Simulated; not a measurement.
## CH6FNSn, SMILES N[CH](F)[SnH3]: a geometry optimisation

Program: the DFT code, driven from Python.

The script, `ch6fnsn.py`:
```python
"""Geometry optimisation of CH6FNSn."""

import dft as az
from ase import Atoms
import numpy as np

atoms = Atoms(["N", "C", "F", "Sn", "H", "H", "H", "H", "H", "H"], positions=[
    (0.1107, 1.4377, -0.5809),
    (-0.0602, 0.0435, -0.8052),
    (0.9028, -0.3772, -1.6825),
    (0.2381, -0.9705, 1.0638),
    (-0.0583, 1.9453, -1.5365),
    (-0.7418, 1.8013, 0.0022),
    (-1.0235, -0.1956, -1.2352),
    (0.0624, -2.6889, 0.7965),
    (-1.0847, -0.4328, 2.2107),
    (1.7376, -0.614, 1.7701),
])
system = az.Crystal.molecule_from_ase(atoms)

calc = system.calculation().basis(gaussian="def2-SVP").functional("cam_b3lyp")
symbols = [site.symbol for site in system.cartesian_sites]
start = np.array([site.position_ang for site in system.cartesian_sites], dtype=float)
def progress(event):
    if event["event"] == "relax_step":
        row = event["data"]
        print(f"step {row['step']:3d}  E = {row['lagrangian_ev']:.6f} eV  max force {row['allowed_force_max_ev_ang']:.4f} eV/A")


r = calc.relax(force_tolerance=0.01).session().plan().execute(on_event=progress).report
end = np.array(r["positions_ang"])

print(f"E = {r['free_energy_ev']:.6f} eV = {r['free_energy_ev'] / 27.211386246:.7f} Ha")
print("converged:", r["converged"], " doubts:", r["published_state_doubts"] or "none")

print("bond        before    after (A)")
for i, j in [(0, 1), (0, 4), (0, 5), (1, 2), (1, 3), (1, 6), (3, 7), (3, 8), (3, 9)]:
    d0, d1 = (np.linalg.norm(xyz[i] - xyz[j]) for xyz in (start, end))
    print(f"{symbols[i]}{i}-{symbols[j]}{j}".ljust(10), f"{d0:8.4f} {d1:8.4f}")

charges = r["charge_distribution"]
dipole = np.array(charges["dipole_moment_e_ang"]) * 4.803205
print("dipole (D): {:.3f} {:.3f} {:.3f}, length {:.3f}".format(*dipole, np.linalg.norm(dipole)))
print("atom  Mulliken   Lowdin")
for symbol, m, l in zip(symbols, charges["mulliken_charges_e"], charges["lowdin_charges_e"]):
    print(f"{symbol:4s} {m:9.3f} {l:8.3f}")
```

Output of `python ch6fnsn.py`:
```text
step   1  E = -11164.732788 eV  max force 2.8291 eV/A
step   2  E = -11164.882950 eV  max force 1.7699 eV/A
step   3  E = -11165.067853 eV  max force 0.5049 eV/A
step   4  E = -11165.014080 eV  max force 1.5613 eV/A
step   5  E = -11165.098495 eV  max force 0.1847 eV/A
step   6  E = -11165.111717 eV  max force 0.1411 eV/A
step   7  E = -11165.114738 eV  max force 0.7573 eV/A
step   8  E = -11165.139544 eV  max force 1.0190 eV/A
step   9  E = -11165.103151 eV  max force 1.8779 eV/A
step  10  E = -11165.168060 eV  max force 0.3369 eV/A
step  11  E = -11165.187050 eV  max force 0.3966 eV/A
step  12  E = -11165.202147 eV  max force 0.8199 eV/A
step  13  E = -11165.306476 eV  max force 1.0536 eV/A
step  14  E = -11165.323324 eV  max force 1.2286 eV/A
step  15  E = -11165.368870 eV  max force 0.3463 eV/A
step  16  E = -11165.382934 eV  max force 0.2080 eV/A
step  17  E = -11165.387639 eV  max force 0.2749 eV/A
step  18  E = -11165.381275 eV  max force 0.3606 eV/A
step  19  E = -11165.398373 eV  max force 0.0740 eV/A
step  20  E = -11165.395821 eV  max force 0.2825 eV/A
step  21  E = -11165.401005 eV  max force 0.0393 eV/A
step  22  E = -11165.402382 eV  max force 0.0653 eV/A
step  23  E = -11165.402872 eV  max force 0.0898 eV/A
step  24  E = -11165.403515 eV  max force 0.0627 eV/A
step  25  E = -11165.403843 eV  max force 0.0123 eV/A
step  26  E = -11165.403866 eV  max force 0.0062 eV/A
E = -11165.403996 eV = -410.3210287 Ha
converged: True  doubts: none
bond        before    after (A)
N0-C1        1.4224   1.4071
N0-H4        1.0952   1.0191
N0-H5        1.0950   1.0172
C1-F2        1.3689   1.4070
C1-Sn3       2.1472   2.1769
C1-H6        1.0817   1.1011
Sn3-H7       1.7479   1.7077
Sn3-H8       1.8315   1.7094
Sn3-H9       1.6954   1.7123
dipole (D): -0.503 1.098 -0.008, length 1.208
atom  Mulliken   Lowdin
N       -0.194    0.115
C        0.114   -0.126
F       -0.280   -0.020
Sn       0.394    0.286
H        0.108    0.003
H        0.112    0.006
H        0.029   -0.020
H       -0.089   -0.080
H       -0.094   -0.082
H       -0.099   -0.082
```

What to keep in mind:
- These settings explore the input space; basis and method may be short of convergence.
- The end point is the stationary point reached from this start; no frequency run checks that it is a minimum, and the basis set is modest.
- def2 sets replace the cores of elements past krypton by effective core potentials.
- The Löwdin charges here are taken after orthogonalising the functions within each atom; they differ from plain Löwdin charges, and their signs can be unphysical.
- Run time: 2.8 min on 1 thread of Intel(R) Xeon(R) Platinum 8488C (Sapphire Rapids), with other jobs on the host, peak memory 0.33 GiB.

(Lines on the test bed's own set-up are left out of the output.)
